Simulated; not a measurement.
# RbAs2: a trial structure relaxed, part 2 of 2

Aim: relax a trial structure of RbAs2 and see where it ends.

DFT PBE+D3(BJ), scalar-relativistic, plane waves, PAW. Earlier steps stand in the parts before.

## Step 4: Full relaxation

The end of the coarse run is made exact in the group found at a tolerance of 0.06 Å and reduced to its primitive cell.

Contents of input.yaml:

```yaml
crystal:
  lattice:
    - [2.0745043428, 1.1977156408, 6.1882496598]
    - [-2.0745043428, 1.1977156408, 6.1882496598]
    - [0.0, -2.3954312815, 6.1882496598]
  atoms:
    - { symbol: Rb, position: [0.0, 0.0, 0.0] }
    - { symbol: As, position: [0.8073241805, 0.8073241805, 0.8073241805] }
    - { symbol: As, position: [0.1926758195, 0.1926758195, 0.1926758195] }
basis:
  ecutwfc: 420
kpoints:
  mp_grid: { grid: [15, 15, 15] }
hamiltonian:
  xc: pbe
  dispersion: d3bj
scf:
  occupations: { method: gaussian, width: 0.1 }
output:
  forces: true
  stress: true
  eigenvalues: true
relax:
  adjacent_minimum: "off"
  f_tol: 0.01
  max_steps: 80
  cell: { stress_tol: 0.05 }
```

On the command line:

```
dft run input.yaml --threads 1 --pin off --max-ram 2048MiB --backend cpu --events-out ev --progress --plain --runs-dir out
```

Standard output:

```text
Warning: RAYON_NUM_THREADS=1 ignored (pool sized by the plan → 1); use --threads N
basis.fft_grid_basis auto: the FFT boxes are laid along the combinations [[1, 0, -1], [0, 1, -1], [0, 0, 1]] of the cell's own vectors, 4.149, 4.149 and 6.636 Å long. The dense box has 30×30×45 points. Along the cell's own vectors, as sized, it would have 45×45×45, 2.25 times as many. Of the 12 symmetry operations that the crystal satisfies within crystal.symmetry.tolerance (time reversal apart; of a slab, those that keep its plane) the dense box along the cell's own vectors carries 12, and the one as laid loses 8 of those. basis.fft_grid_basis: typed keeps the cell's own vectors: state it where this run's energies or levels are differenced outside the engine with another run's, or held beside a run that keeps those vectors.
Engine: dft, aarch64-unknown-linux-gnu
Pseudopotentials: kind: paw
Pseudopotential: Rb, paw, valence charge 9, recommended cutoff 420 eV (normal), Rb.paw
Pseudopotential: As, paw, valence charge 15, recommended cutoff 420 eV (normal), As.paw
Functional definition: PBE
  parameter kappa = 0.804
  parameter beta = 0.06672455060314922
  exchange = pbe_x(kappa = kappa, mu = beta*pi^2/3)
  correlation = pbe_c(beta = beta)
Crystal: 3 atoms, lattice volume = 92.254 Å³
Basis set: ecut = 420 eV, 1767 PW (Γ), FFT grids on a1−a3, a2−a3, a3, exchange–correlation on 60×60×90 points (8 copies of the dense FFT grid, shifted against one another)
Bands: 24, of which v1, the nominal top of the filled ones, is band 20 counted from 1 (19 counted from 0)
Symmetry: 12 space group operations
Space group: R-3m (ITA 166), of the structure as read, at distance tolerance 4.5e-5 Å
k-points: 344 of 3375
Non-local potential: Rb, projectors of the file, l = 0: 3, l = 1: 2, l = 2: 2
Non-local potential: As, projectors of the file, l = 0: 2, l = 1: 2, l = 2: 3, l = 3: 1
PAW form: soft (Blöchl's): semilocal exchange-correlation on the pseudo side does not see the compensation charge
PAW one-centre angular grid: Rb, 110 points (default); XC on 64 Gauss nodes
PAW one-centre angular grid: As, 590 points (default); XC on 64 Gauss nodes
Initial density: superposition of atomic densities (neutral atoms: chi_scale 0, normalization atom), corrected by the library's trained network
Initial wavefunctions: pseudopotential atomic-orbital guess
Functional: x = pbe(κ = 0.804, μ = 0.2195149727645171), c = pbe(β = 0.06672455060314922)
SCF iter   1: F=—  HF=-12981.117477 eV  |F-HF|=—  |Δ(HF+E_count)|=         —  Δρ=1.23e-3  dr2=1.41e-3  ethr=1.77e-3  ⟨swp⟩=6.2  Hψ=38672  notcnv=0
preconditioner: auto → LDOS  [insulator: Δε(μ)=0.123 eV  Ē_g=10.622 eV  σ=0.100 eV  W_gap=0.57  n_scr=22 (ndim 8)  ℏωp=15.9 eV  f_vac=0.085  D(μ)=0.67/eV (n_scr^D=2)  ε∞_Penn≈3.3  β→1.0]
SCF iter   2: F=—  HF=-12981.118305 eV  |F-HF|=—  |Δ(HF+E_count)|=   8.28e-4  Δρ=5.19e-4  dr2=3.71e-4  ethr=3.62e-6  ⟨swp⟩=3.0  Hψ=20779  notcnv=0
SCF iter   3: F=—  HF=-12981.118195 eV  |F-HF|=—  |Δ(HF+E_count)|=   1.10e-4  Δρ=1.11e-4  dr2=1.12e-5  ethr=9.52e-7  ⟨swp⟩=2.1  Hψ=13265  notcnv=0
SCF iter   4: F=—  HF=-12981.118212 eV  |F-HF|=—  |Δ(HF+E_count)|=   1.68e-5  Δρ=2.93e-5  dr2=5.95e-7  ethr=2.87e-8  ⟨swp⟩=2.0  Hψ=14926  notcnv=0
SCF iter   5: F=—  HF=-12981.118212 eV  |F-HF|=—  |Δ(HF+E_count)|=   8.91e-8  Δρ=9.94e-6  dr2=1.32e-7  ethr=1.53e-9  ⟨swp⟩=2.0  Hψ=14925  notcnv=0
SCF iter   6: F=-12981.118212 eV  HF=-12981.118212 eV  |F-HF|=1.09e-8  |Δ(HF+E_count)|=   1.53e-7  Δρ=3.07e-6  dr2=1.29e-8  ethr=2.56e-10  ⟨swp⟩=6.4  Hψ=35207  notcnv=0
SCF 1 converged in 6 iterations: F = -12981.118212 eV  dr2 = 1.29e-8
relax step   1: F+E_penalty+E_count = -12981.11821217 eV  Δ(F+E_penalty+E_count) = +0.000e0 eV  max|allowed force component| = 3.954e-2 eV/Å  Δτ_max = 0.0000 Å  P = -0.053 GPa  Ω = 92.254 Å³  (6 SCF iters, dr2 threshold 1.00e-7 eV, accepted)
Crystal: 3 atoms, lattice volume = 91.974 Å³
Basis set: ecut = 420 eV, 1761 PW (Γ), FFT grids on a1−a3, a2−a3, a3, exchange–correlation on 60×60×90 points (8 copies of the dense FFT grid, shifted against one another)
Initial density: handed on by an earlier stage of this run
Initial wavefunctions: those handed on with the density
iter 1 solved again at ethr=6.66e-7 eV; its pass at ethr=3.10e-3 eV (dr2=2.60e-4 eV) is discarded
SCF iter   1: F=—  HF=-12981.118968 eV  |F-HF|=—  |Δ(HF+E_count)|=         —  Δρ=5.51e-4  dr2=2.63e-4  ethr=6.66e-7  ⟨swp⟩=3.0  Hψ=47482  notcnv=0
preconditioner: auto → LDOS  [insulator: Δε(μ)=0.152 eV  Ē_g=10.628 eV  σ=0.100 eV  W_gap=0.63  n_scr=22 (ndim 8)  ℏωp=16.0 eV  f_vac=0.084  D(μ)=0.61/eV (n_scr^D=2)  ε∞_Penn≈3.3  β→1.0]
SCF iter   2: F=—  HF=-12981.118917 eV  |F-HF|=—  |Δ(HF+E_count)|=   5.14e-5  Δρ=2.33e-4  dr2=6.37e-5  ethr=6.66e-7  ⟨swp⟩=2.0  Hψ=14996  notcnv=0
SCF iter   3: F=—  HF=-12981.118896 eV  |F-HF|=—  |Δ(HF+E_count)|=   2.07e-5  Δρ=3.15e-5  dr2=8.19e-7  ethr=1.63e-7  ⟨swp⟩=2.0  Hψ=13595  notcnv=0
SCF iter   4: F=—  HF=-12981.118897 eV  |F-HF|=—  |Δ(HF+E_count)|=   2.68e-7  Δρ=8.14e-6  dr2=8.34e-8  ethr=4.17e-10  ⟨swp⟩=6.9  Hψ=39415  notcnv=0
SCF iter   5: F=-12981.118897 eV  HF=-12981.118897 eV  |F-HF|=7.82e-9  |Δ(HF+E_count)|=   9.47e-8  Δρ=2.70e-6  dr2=7.82e-9  ethr=2.14e-10  ⟨swp⟩=4.1  Hψ=29747  notcnv=0
SCF 2 converged in 5 iterations: F = -12981.118897 eV  dr2 = 7.82e-9
relax step   2: F+E_penalty+E_count = -12981.11889664 eV  Δ(F+E_penalty+E_count) = -6.845e-4 eV  max|allowed force component| = 5.605e-2 eV/Å  Δτ_max = 0.0074 Å  P = -0.042 GPa  Ω = 91.974 Å³  energy of the carried Pulay correction = +1.874e-5 eV  (5 SCF iters, dr2 threshold 1.63e-7 eV, accepted)
Crystal: 3 atoms, lattice volume = 91.937 Å³
iter 1 solved again at ethr=2.19e-7 eV; its pass at ethr=3.10e-3 eV (dr2=8.55e-5 eV) is discarded
SCF iter   1: F=—  HF=-12981.119184 eV  |F-HF|=—  |Δ(HF+E_count)|=         —  Δρ=2.82e-4  dr2=7.59e-5  ethr=2.19e-7  ⟨swp⟩=2.4  Hψ=44639  notcnv=0
preconditioner: auto → LDOS  [insulator: Δε(μ)=0.154 eV  Ē_g=10.637 eV  σ=0.100 eV  W_gap=0.63  n_scr=22 (ndim 8)  ℏωp=16.0 eV  f_vac=0.083  D(μ)=0.61/eV (n_scr^D=2)  ε∞_Penn≈3.3  β→1.0]
SCF iter   2: F=—  HF=-12981.119173 eV  |F-HF|=—  |Δ(HF+E_count)|=   1.07e-5  Δρ=1.39e-4  dr2=2.38e-5  ethr=1.95e-7  ⟨swp⟩=2.0  Hψ=15004  notcnv=0
SCF iter   3: F=-12981.119162 eV  HF=-12981.119162 eV  |F-HF|=1.03e-7  |Δ(HF+E_count)|=   1.04e-5  Δρ=1.57e-5  dr2=1.36e-7  ethr=5.03e-10  ⟨swp⟩=5.2  Hψ=46249  notcnv=0
SCF 3 converged in 3 iterations: F = -12981.119162 eV  dr2 = 1.36e-7
relax step   3: F+E_penalty+E_count = -12981.11916236 eV  Δ(F+E_penalty+E_count) = -2.657e-4 eV  max|allowed force component| = 1.891e-3 eV/Å  Δτ_max = 0.0037 Å  P = +0.030 GPa  Ω = 91.937 Å³  energy of the carried Pulay correction = +2.118e-5 eV  (3 SCF iters, dr2 threshold 1.96e-7 eV, accepted)
Crystal: 3 atoms, lattice volume = 91.993 Å³
iter 1 solved again at ethr=6.57e-9 eV; its pass at ethr=3.10e-3 eV (dr2=2.56e-6 eV) is discarded
SCF iter   1: F=—  HF=-12981.119166 eV  |F-HF|=—  |Δ(HF+E_count)|=         —  Δρ=4.75e-5  dr2=2.37e-6  ethr=6.57e-9  ⟨swp⟩=3.0  Hψ=44583  notcnv=0
preconditioner: auto → LDOS  [insulator: Δε(μ)=0.154 eV  Ē_g=10.636 eV  σ=0.100 eV  W_gap=0.63  n_scr=22 (ndim 8)  ℏωp=16.0 eV  f_vac=0.083  D(μ)=0.61/eV (n_scr^D=2)  ε∞_Penn≈3.3  β→1.0]
SCF iter   2: F=—  HF=-12981.119172 eV  |F-HF|=—  |Δ(HF+E_count)|=   6.54e-6  Δρ=2.17e-5  dr2=8.61e-7  ethr=6.08e-9  ⟨swp⟩=2.0  Hψ=15004  notcnv=0
SCF iter   3: F=—  HF=-12981.119172 eV  |F-HF|=—  |Δ(HF+E_count)|=   4.51e-7  Δρ=3.58e-6  dr2=8.97e-9  ethr=2.21e-9  ⟨swp⟩=2.0  Hψ=14996  notcnv=0
SCF iter   4: F=-12981.119172 eV  HF=-12981.119172 eV  |F-HF|=7.86e-10  |Δ(HF+E_count)|=   1.52e-9  Δρ=9.62e-7  dr2=9.44e-10  ethr=1.79e-11  ⟨swp⟩=4.6  Hψ=30373  notcnv=0
SCF 4 converged in 4 iterations: F = -12981.119172 eV  dr2 = 9.44e-10
relax step   4: F+E_penalty+E_count = -12981.11917175 eV  Δ(F+E_penalty+E_count) = -9.387e-6 eV  max|allowed force component| = 5.374e-4 eV/Å  Δτ_max = 0.0004 Å  P = +0.015 GPa  Ω = 91.993 Å³  energy of the carried Pulay correction = +1.742e-5 eV  (4 SCF iters, dr2 threshold 6.99e-9 eV, accepted)
Initial wavefunctions: pseudopotential atomic-orbital guess (no wavefunctions were taken with the density)
iter 1 solved again at ethr=3.26e-8 eV; its pass at ethr=3.10e-3 eV (dr2=1.27e-5 eV) is discarded
SCF iter   1: F=—  HF=-12981.119150 eV  |F-HF|=—  |Δ(HF+E_count)|=         —  Δρ=5.38e-6  dr2=2.29e-9  ethr=3.26e-8  ⟨swp⟩=4.2  Hψ=65261  notcnv=0
SCF iter   2: F=—  HF=-12981.119158 eV  |F-HF|=—  |Δ(HF+E_count)|=   7.85e-6  Δρ=3.93e-7  dr2=9.56e-11  ethr=5.86e-12  ⟨swp⟩=3.0  Hψ=19379  notcnv=0
SCF iter   3: F=-12981.119158 eV  HF=-12981.119158 eV  |F-HF|=5.46e-12  |Δ(HF+E_count)|=  1.40e-10  Δρ=1.02e-7  dr2=1.09e-11  ethr=1.00e-12  ⟨swp⟩=8.8  Hψ=47308  notcnv=0
SCF 5 converged in 3 iterations: F = -12981.119158 eV  dr2 = 1.09e-11
relax step   5: F+E_penalty+E_count = -12981.11915831 eV  Δ(F+E_penalty+E_count) = +1.344e-5 eV  max|allowed force component| = 5.381e-4 eV/Å  Δτ_max = 0.0000 Å  P = +0.015 GPa  Ω = 91.993 Å³  stress off target by 2.41e-2 GPa  SCF on the basis re-selected at this cell (its energy is not comparable with the rows above)  (3 SCF iters)
basis re-selected at this cell: Δ(F+E_penalty+E_count) = +1.344e-5 eV, ΔP = -0.000 GPa vs the last step (what re-selecting the basis moved, of the pressure what is left beyond the Pulay correction that the steps carried, after the strain that the cell walked since its last selection, with what the two solves' SCF thresholds leave and, on support functions, any second-order correction that the steps lacked; it is no measure of the basis error at this ecutwfc). This SCF's stress stands 2.41e-2 GPa from its target on what of the cell is left free (relax.cell.stress_tol is 5.00e-2 GPa) and its largest allowed force component is 5.38e-4 eV/Å (relax.f_tol is 1.00e-2 eV/Å): within both
SCF converged after 3 iterations
Free energy (F): -12981.119158 eV
Harris-Foulkes:  -12981.119158 eV  (|F-HF|=5.46e-12)
Internal energy: -12981.116095 eV  (E = F + TS)
E sigma→0 (E₀):  -12981.117627 eV
Entropy (-TS):   -0.003063 eV (-1.021 meV/atom)
Fermi energy:    7.343443 eV
--- Per-component energies (eV) ---
  E_band       = -620.116995
  E_kinetic    = 398.543074
  E_local      = -5157.874769  (includes V_loc(G=0)·N_el)
  E_nonlocal   = -1168.298099
  E_hartree    = 2587.206235
  E_xc         = -289.400973
  E_vxc        = -295.790007  (∫ρ·V_xc dr)
  E_paw        = -6287.234602  (= ΣΔE_a)
  E_vpaw       = 428.890344  (= ΣTr[D̂ρ^β])
  E_aug_tail   = 0.000017  (compensation charges beyond the density's cutoff)
  E_ewald      = -3063.170607
  E_disp       = -0.886371  (pairwise vdW)
  E_smearing   = -0.003063  (= −TS)
  E_closure    = 0.000000  (closes the sum)
  Σ components = -12981.119158   (vs F -12981.119158, Δ=0.00e0)
--- Forces (eV/Å), atoms counted from 1 ---
  atom   1  Rb     0.00000000     0.00000000    -0.00000000
  atom   2  As     0.00000000    -0.00000000    -0.00053806
  atom   3  As     0.00000000     0.00000000     0.00053806
  max |Σ_I F_I| component: 6.57e-32 eV/Å
--- Stress (GPa, compression-positive) ---
        0.011073       0.000000       0.000000
        0.000000       0.011073       0.000000
        0.000000       0.000000       0.024124
  P = ⅓ Tr σ = 0.0154 GPa (0.154 kbar)
--- Band table (eV; the first three rows and the last of 344) ---
  k-point 0: bands = ["-28.5986", "-28.5986", "-28.5685", "-28.5685", "-28.4591", "-28.4591", "-28.4403", "-28.4403", "-28.4230", "-28.4189", "-20.5477", "-6.0707", "-4.7595", "-4.5043", "-4.5043", "0.0041", "4.8023", "4.8023", "5.7594", "5.9181", "8.7357", "8.7357", "10.5443", "12.3026"]
  k-point 1: bands = ["-28.5995", "-28.5987", "-28.5677", "-28.5671", "-28.4598", "-28.4594", "-28.4422", "-28.4404", "-28.4224", "-28.4176", "-20.5461", "-6.0336", "-4.7501", "-4.5237", "-4.5091", "-0.0866", "4.5122", "4.7272", "5.8082", "6.2710", "8.6012", "8.8490", "10.6468", "12.0685"]
  k-point 2: bands = ["-28.6019", "-28.5989", "-28.5654", "-28.5635", "-28.4617", "-28.4601", "-28.4467", "-28.4406", "-28.4207", "-28.4149", "-20.5413", "-5.9236", "-4.7249", "-4.5758", "-4.5227", "-0.3511", "4.0860", "4.5343", "5.9414", "6.7646", "8.4347", "9.1459", "10.8241", "11.5855"]
  k-point 343: bands = ["-28.5995", "-28.5987", "-28.5677", "-28.5671", "-28.4598", "-28.4594", "-28.4422", "-28.4404", "-28.4224", "-28.4176", "-20.5457", "-6.2877", "-4.5308", "-4.5106", "-4.2834", "-0.3410", "4.2384", "4.7854", "5.8195", "7.0870", "8.5712", "8.6989", "8.9840", "12.6264"]
--- Relaxed structure (4 steps of the walk, 4 accepted, 1 SCFs on fresh bases) ---
  F+E_penalty+E_count = -12981.11915831 eV   max|allowed force component| = 5.381e-4 eV/Å   (the final SCF, on the basis selected at the relaxed cell)
  cell:  # Å, volume = 91.9934 Å³
    - [2.0666526477131404, 1.1931824624953804, 6.217717060288316]
    - [-2.0666526477131404, 1.1931824624953804, 6.217717060288316]
    - [2.2373887464151275e-19, -2.3863649249405223, 6.217717060297956]
  atoms:
    - { symbol: Rb, position: [-4.672089770490176e-20, -4.672089770490178e-20, -4.6720897705657445e-20] }
    - { symbol: As, position: [0.807139563996705, 0.807139563996705, 0.8071395639967052] }
    - { symbol: As, position: [0.19286043600329467, 0.19286043600329467, 0.19286043600329475] }
```

Run time: 2.7 min. Hardware: 1 thread of Arm Neoverse V2, shared host; peak memory 0.81 GiB.

Step by step:

```csv
step,E - E(step 1) (eV/cell),largest force component (eV/Å),pressure (GPa),volume (Å³)
1,0.0000,0.0395,-0.05,92.25
2,-0.0007,0.0560,-0.04,91.97
3,-0.0010,0.0019,0.03,91.94
4,-0.0010,0.0005,0.02,91.99
5,-0.0009,0.0005,0.02,91.99
```

Step 1 is the start. Step 5 repeats the geometry before it on a plane-wave basis chosen anew for that cell, so its energy need not be comparable with the rows above.

Lengths and angles in the start's conventional setting:

|  | before | after | change |
| --- | --- | --- | --- |
| a (Å) | 4.149 | 4.133 | -0.4 % |
| b (Å) | 4.149 | 4.133 | -0.4 % |
| c (Å) | 18.565 | 18.653 | +0.5 % |
| volume (Å³/atom) | 30.75 | 30.66 | -0.3 % |
| shortest distance (Å) | 2.583 | 2.579 | -0.2 % |
| space group (0.01 Å) | R-3m | R-3m | same |

Forces and stress were held to the start's 12 operations: a distortion of lower symmetry was not tested.

## Step 5: Summary of results

What follows sums up all 2 parts. Changes of volume or cell count from the first structure of part 1.

| quantity | value |
| --- | --- |
| symmetry at the end (tolerance 0.05 Å) | space group R-3m (No. 166) |
| conventional cell | a = 4.133 Å, b = 4.133 Å, c = 18.653 Å, α = 90.00°, β = 90.00°, γ = 120.00° |
| volume | 30.66 Å³/atom |
| energy over the elements | -0.19 eV/atom |
| gap on the mesh | none (metal) |

**Reading.** The space group R-3m (No. 166) is kept, and the volume per atom shrinks by 31.1 % from the first guess. A negative formation energy is needed for stability but isn't enough; other structures and compounds were not set against it here. No finished test with a distortion of lower symmetry is shown, so the end may be a saddle point.
